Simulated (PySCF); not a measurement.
# C₆H₆O₂: runs on many settings, part 2 of 2

PySCF 2.14.0. Atoms count from 0.

## 4. NMR shieldings: M06-2X/pcSseg-1

What the job is given:

```
{"job": {"kind": "nmr", "xc": "M06-2X", "basis": "pcSseg-1", "pop": false, "scf": {"diis": false, "max_cycle": 84}}, "charge": 0, "multiplicity": 1}
C      3.650875    -0.261046     1.091735
C      2.555829     0.016039     0.688235
C      1.240420     0.419282     0.244372
O      0.680882     1.416997     0.615562
O      0.756508    -0.459324    -0.638715
C     -0.553225    -0.192043    -1.148201
C     -1.609735    -0.672240    -0.198880
C     -2.576525     0.092473     0.269339
H      4.609652    -0.517256     1.437256
H     -0.660488     0.882442    -1.329323
H     -0.600494    -0.741247    -2.093070
H     -1.510544    -1.706841     0.101318
H     -3.317049    -0.285357     0.953101
H     -2.666784     1.127748    -0.014897
```

Level: GIAO M06-2X/pcSseg-1 NMR shielding, non-relativistic, gas phase.

What it wrote:

```text
final grid: 121896 points
cycle   1  E = -382.2468053898  dE =  1.665e+00  |g| = 8.930e-01  |ddm| = 3.497e+00
cycle   2  E = -382.1067750666  dE =  1.400e-01  |g| = 1.300e+00  |ddm| = 1.930e+00
cycle   3  E = -381.8789340013  dE =  2.278e-01  |g| = 1.775e+00  |ddm| = 2.187e+00
cycle   4  E = -380.6574724293  dE =  1.221e+00  |g| = 2.907e+00  |ddm| = 4.712e+00
cycle   5  E = -379.5154147933  dE =  1.142e+00  |g| = 4.075e+00  |ddm| = 5.318e+00
cycle   6  E = -367.7873686496  dE =  1.173e+01  |g| = 6.635e+00  |ddm| = 1.714e+01
cycle   7  E = -328.6408572535  dE =  3.915e+01  |g| = 1.158e+01  |ddm| = 1.721e+02
cycle   8  E = -259.6002976342  dE =  6.904e+01  |g| = 1.959e+01  |ddm| = 1.737e+02
cycle   9  E = -212.8956816273  dE =  4.670e+01  |g| = 2.035e+01  |ddm| = 2.739e+01
cycle  10  E = -136.3865522116  dE =  7.651e+01  |g| = 2.082e+01  |ddm| = 3.019e+01
[... 64 cycles left out ...]
cycle  75  E = 53.5882397517  dE =  7.330e+01  |g| = 2.514e+01  |ddm| = 2.868e+01
cycle  76  E = -19.7070725903  dE = -7.330e+01  |g| = 2.176e+01  |ddm| = 2.868e+01
cycle  77  E = 53.5882397517  dE =  7.330e+01  |g| = 2.514e+01  |ddm| = 2.868e+01
cycle  78  E = -19.7070725903  dE = -7.330e+01  |g| = 2.176e+01  |ddm| = 2.868e+01
cycle  79  E = 53.5882397517  dE =  7.330e+01  |g| = 2.514e+01  |ddm| = 2.868e+01
cycle  80  E = -19.7070725903  dE = -7.330e+01  |g| = 2.176e+01  |ddm| = 2.868e+01
cycle  81  E = 53.5882397517  dE =  7.330e+01  |g| = 2.514e+01  |ddm| = 2.868e+01
cycle  82  E = -19.7070725903  dE = -7.330e+01  |g| = 2.176e+01  |ddm| = 2.868e+01
cycle  83  E = 53.5882397517  dE =  7.330e+01  |g| = 2.514e+01  |ddm| = 2.868e+01
cycle  84  E = -19.7070725903  dE = -7.330e+01  |g| = 2.176e+01  |ddm| = 2.868e+01
SCF not converged, last energy = -19.7070725903
```

Run time: 99 s. Hardware: 1 thread of Arm Neoverse V1, shared host; peak memory 0.67 GiB.

Why it failed: The SCF swings between two densities 73.30 Eh apart: plain iteration without DIIS overshoots. The remedy is to turn DIIS on. Numbers printed on the way are no properties of the molecule.

## 5. TDDFT and polarisability: OLYP/def2-SVPD

Same as in step 4 but for these lines:

```diff
@@ -1,2 +1,2 @@
-{"job": {"kind": "nmr", "xc": "M06-2X", "basis": "pcSseg-1", "pop": false, "scf": {"diis": false, "max_cycle": 84}}, "charge": 0, "multiplicity": 1}
+{"job": {"kind": "uv", "xc": "OLYP", "basis": "def2-SVPD", "nstates": 1, "ntriplets": 2, "tda": false, "grid": 4}, "charge": 0, "multiplicity": 1}
 C      3.650875    -0.261046     1.091735
```

With the program's defaults for keys left out, this is: TDDFT OLYP/def2-SVPD, vertical, gas phase, core orbitals frozen in the response.

What it wrote:

```text
coarse grid: 12408 points
cycle   1  E = -381.9428725623  dE =  1.125e+00  |g| = 9.737e-01  |ddm| = 1.121e+01
cycle   2  E = -380.9403221236  dE =  1.003e+00  |g| = 2.336e+00  |ddm| = 5.874e+00
cycle   3  E = -382.0412508477  dE = -1.101e+00  |g| = 6.697e-01  |ddm| = 3.900e+00
cycle   4  E = -382.1375225887  dE = -9.627e-02  |g| = 1.759e-01  |ddm| = 1.141e+00
cycle   5  E = -382.1409579294  dE = -3.435e-03  |g| = 1.073e-01  |ddm| = 3.999e-01
cycle   6  E = -382.1433189382  dE = -2.361e-03  |g| = 4.050e-02  |ddm| = 2.395e-01
cycle   7  E = -382.1437042891  dE = -3.854e-04  |g| = 1.490e-02  |ddm| = 6.848e-02
cycle   8  E = -382.1437531051  dE = -4.882e-05  |g| = 4.907e-03  |ddm| = 2.814e-02
cycle   9  E = -382.1437588489  dE = -5.744e-06  |g| = 2.128e-03  |ddm| = 1.076e-02
final grid: 322416 points
cycle  10  E = -382.2168960301  dE =  2.293e-05  |g| = 2.820e-02  |ddm| = 5.039e-01
cycle  11  E = -382.2162738559  dE =  6.222e-04  |g| = 6.215e-02  |ddm| = 1.038e-01
cycle  12  E = -382.2170290559  dE = -7.552e-04  |g| = 1.054e-02  |ddm| = 7.297e-02
cycle  13  E = -382.2170519485  dE = -2.289e-05  |g| = 1.540e-03  |ddm| = 1.254e-02
cycle  14  E = -382.2170524529  dE = -5.045e-07  |g| = 4.009e-04  |ddm| = 3.676e-03
cycle  15  E = -382.2170524929  dE = -4.001e-08  |g| = 1.006e-04  |ddm| = 1.188e-03
cycle  16  E = -382.2170524938  dE = -8.373e-10  |g| = 8.634e-05  |ddm| = 2.510e-04
cycle  17  E = -382.2170524957  dE = -1.919e-09  |g| = 1.645e-05  |ddm| = 1.284e-04
cycle  18  E = -382.2170524958  dE = -5.855e-11  |g| = 8.204e-06  |ddm| = 3.621e-05
converged SCF energy = -382.2170524958

Static polarisability (au): isotropic 79.527, principal 58.596 68.137 111.846

Singlet excitations
state   eV       nm        f      main configurations
  1   4.4886    276.2   0.00177   H->L 0.96

Triplet excitations (Tamm-Dancoff, eV): 4.1702 4.5062
```

Run time: 57 s. Hardware: 1 thread of Arm Neoverse V1, shared host; peak memory 0.74 GiB.

The orbitals next to the gap, with their largest atomic shares:

| orbital | eV | atoms |
| --- | --- | --- |
| HOMO−3 | -7.50 | O4 34 %, O3 26 %, C5 7 % |
| HOMO−2 | -7.41 | C1 39 %, C0 39 %, O3 6 % |
| HOMO−1 | -6.83 | C7 27 %, C6 26 %, O3 10 % |
| HOMO | -6.53 | O3 46 %, C7 11 %, C6 11 % |
| LUMO | -2.15 | C2 23 %, C0 23 %, O3 22 % |
| LUMO+1 | -1.10 | C7 35 %, C6 31 %, C5 6 % |
| LUMO+2 | -0.30 | C0 28 %, C1 27 %, H8 8 % |

Further results of this job:

| property | computed |
| --- | --- |
| dipole moment (D) | 1.73 |
| polarisability (Å³) | 11.78 |
| HOMO–LUMO gap (eV) | 4.39 |
| −ε(HOMO) (eV) | 6.53 |

## 6. NMR shieldings: PBE0/3-21G

Same as in step 5 but for these lines:

```diff
@@ -1,2 +1,2 @@
-{"job": {"kind": "uv", "xc": "OLYP", "basis": "def2-SVPD", "nstates": 1, "ntriplets": 2, "tda": false, "grid": 4}, "charge": 0, "multiplicity": 1}
+{"job": {"kind": "nmr", "xc": "PBE0", "basis": "3-21G", "pop": true}, "charge": 0, "multiplicity": 1}
 C      3.650875    -0.261046     1.091735
```

Level: GIAO PBE0/3-21G NMR shielding, non-relativistic, gas phase.

What it wrote:

```text
coarse grid: 12408 points
cycle   1  E = -379.8503971336  dE =  1.288e+00  |g| = 8.641e-01  |ddm| = 4.294e+00
cycle   2  E = -379.4488310306  dE =  4.016e-01  |g| = 1.686e+00  |ddm| = 3.224e+00
cycle   3  E = -379.9812400964  dE = -5.324e-01  |g| = 3.496e-01  |ddm| = 2.284e+00
cycle   4  E = -380.0046428977  dE = -2.340e-02  |g| = 7.463e-02  |ddm| = 3.472e-01
cycle   5  E = -380.0055290100  dE = -8.861e-04  |g| = 2.366e-02  |ddm| = 7.403e-02
cycle   6  E = -380.0056555834  dE = -1.266e-04  |g| = 5.994e-03  |ddm| = 2.768e-02
cycle   7  E = -380.0056628320  dE = -7.249e-06  |g| = 2.654e-03  |ddm| = 7.922e-03
final grid: 121896 points
cycle   8  E = -380.0404141315  dE = -1.834e-05  |g| = 9.798e-03  |ddm| = 2.702e-02
cycle   9  E = -380.0403832614  dE =  3.087e-05  |g| = 1.578e-02  |ddm| = 2.592e-02
cycle  10  E = -380.0404336398  dE = -5.038e-05  |g| = 2.583e-03  |ddm| = 1.694e-02
cycle  11  E = -380.0404349718  dE = -1.332e-06  |g| = 4.936e-04  |ddm| = 2.491e-03
cycle  12  E = -380.0404350217  dE = -4.996e-08  |g| = 9.722e-05  |ddm| = 5.183e-04
cycle  13  E = -380.0404350232  dE = -1.446e-09  |g| = 6.164e-05  |ddm| = 1.689e-04
cycle  14  E = -380.0404350240  dE = -8.281e-10  |g| = 1.900e-05  |ddm| = 6.620e-05
converged SCF energy = -380.0404350240

GIAO shielding tensors (ppm)
atom      isotropic    diamagn.    paramagn.     s11        s22        s33       span
  0 C      137.583     269.742    -132.158     78.799     87.677    246.274    167.475
  1 C      138.047     265.610    -127.563     57.354     66.045    290.741    233.387
  2 C       70.725     236.240    -165.516    -18.386    108.307    122.254    140.640
  3 O      -77.962     400.809    -478.772   -355.939   -209.648    331.700    687.639
  4 O      162.887     398.669    -235.783      2.679    222.804    263.176    260.497
  5 C      147.834     243.257     -95.423    116.262    151.490    175.749     59.487
  6 C       89.415     252.487    -163.072     -7.491     95.215    180.521    188.011
  7 C       96.201     254.596    -158.395     -0.537    103.413    185.727    186.264
  8 H       30.683      29.049       1.634     26.385     26.616     39.049     12.664
  9 H       27.855      30.241      -2.385     24.064     27.652     31.850      7.786
 10 H       28.523      30.320      -1.797     23.976     28.321     33.274      9.298
 11 H       27.118      30.520      -3.402     25.579     26.733     29.042      3.463
 12 H       27.399      29.665      -2.266     24.524     27.152     30.521      5.997
 13 H       27.186      30.628      -3.442     23.676     27.086     30.797      7.121
```

Wall time 6.8 s (1 thread of Arm Neoverse V1, shared host); peak memory 0.5 GiB.

In short: δ C2 138.8, C6 120.1, C7 113.3, C0 71.9, H11 6.15, H13 6.08 ppm.

## 7. Run by run: NMR shifts

Shifts (ppm) of some atoms, chosen among heavy atoms and hydrogens apart, means over like atoms, with basis size and wall time:

| run | C2 | C6 | C7 | H13 | H9 | O3 | O4 | functions | time |
| --- | --- | --- | --- | --- | --- | --- | --- | --- | --- |
| BHandHLYP/pcSseg-1 | 162.5 | 141.8 | 130.4 | 5.75 | 4.76 | 467.2 | 213.2 | 166 | 19 s |
| PBE0/3-21G | 138.8 | 120.1 | 113.3 | 6.08 | 5.08 | 410.0 | 169.2 | 84 | 6.8 s |

## 8. What came out

This closing draws on all 2 parts.

| quantity | value |
| --- | --- |
| ¹³C shifts against TMS (BHandHLYP/pcSseg-1) | 162.5, 141.8, 130.4, 82.7, 78.6, 68.9 ppm |
| ¹H shifts against TMS (BHandHLYP/pcSseg-1, means over atoms taken as alike) | 6.01, 5.75, 5.61, 4.76, 2.36 ppm |
| ¹⁷O shifts against H2O (BHandHLYP/pcSseg-1) | 467.2, 213.2 ppm |
| lowest singlet (OLYP/def2-SVPD) | 4.49 eV (276 nm), f = 0.002 |
| lowest triplet | 4.17 eV |
| range of the shift of O3 | 410.0 to 467.2 ppm |
| property runs in this session | 5, of which 1 failed and 1 gave unsound results |

In words: C2 (ester carbonyl carbon) lies farthest downfield among carbon, at 162.5 ppm; it is a carbonyl in resonance with an O or N lone pair, the region of acids, esters and amides. The most deshielded hydrogen is H11 (hydrogen on an alkene CH), at 6.01 ppm: a vinylic proton, deshielded by the sp2 carbon and the C=C anisotropy. At BHandHLYP/pcSseg-1: Shielding is most anisotropic at O3 (span 745 ppm, paramagnetic term -537 ppm). The first singlet state (HOMO→LUMO 0.96) lies at 4.49 eV and is weak. The lowest triplet lies 0.32 eV below the lowest singlet (triplets in Tamm-Dancoff, singlets in full TDDFT). Across the 2 runs the shift of O3 moves most, between 410.0 (PBE0/3-21G) and 467.2 ppm (BHandHLYP/pcSseg-1).
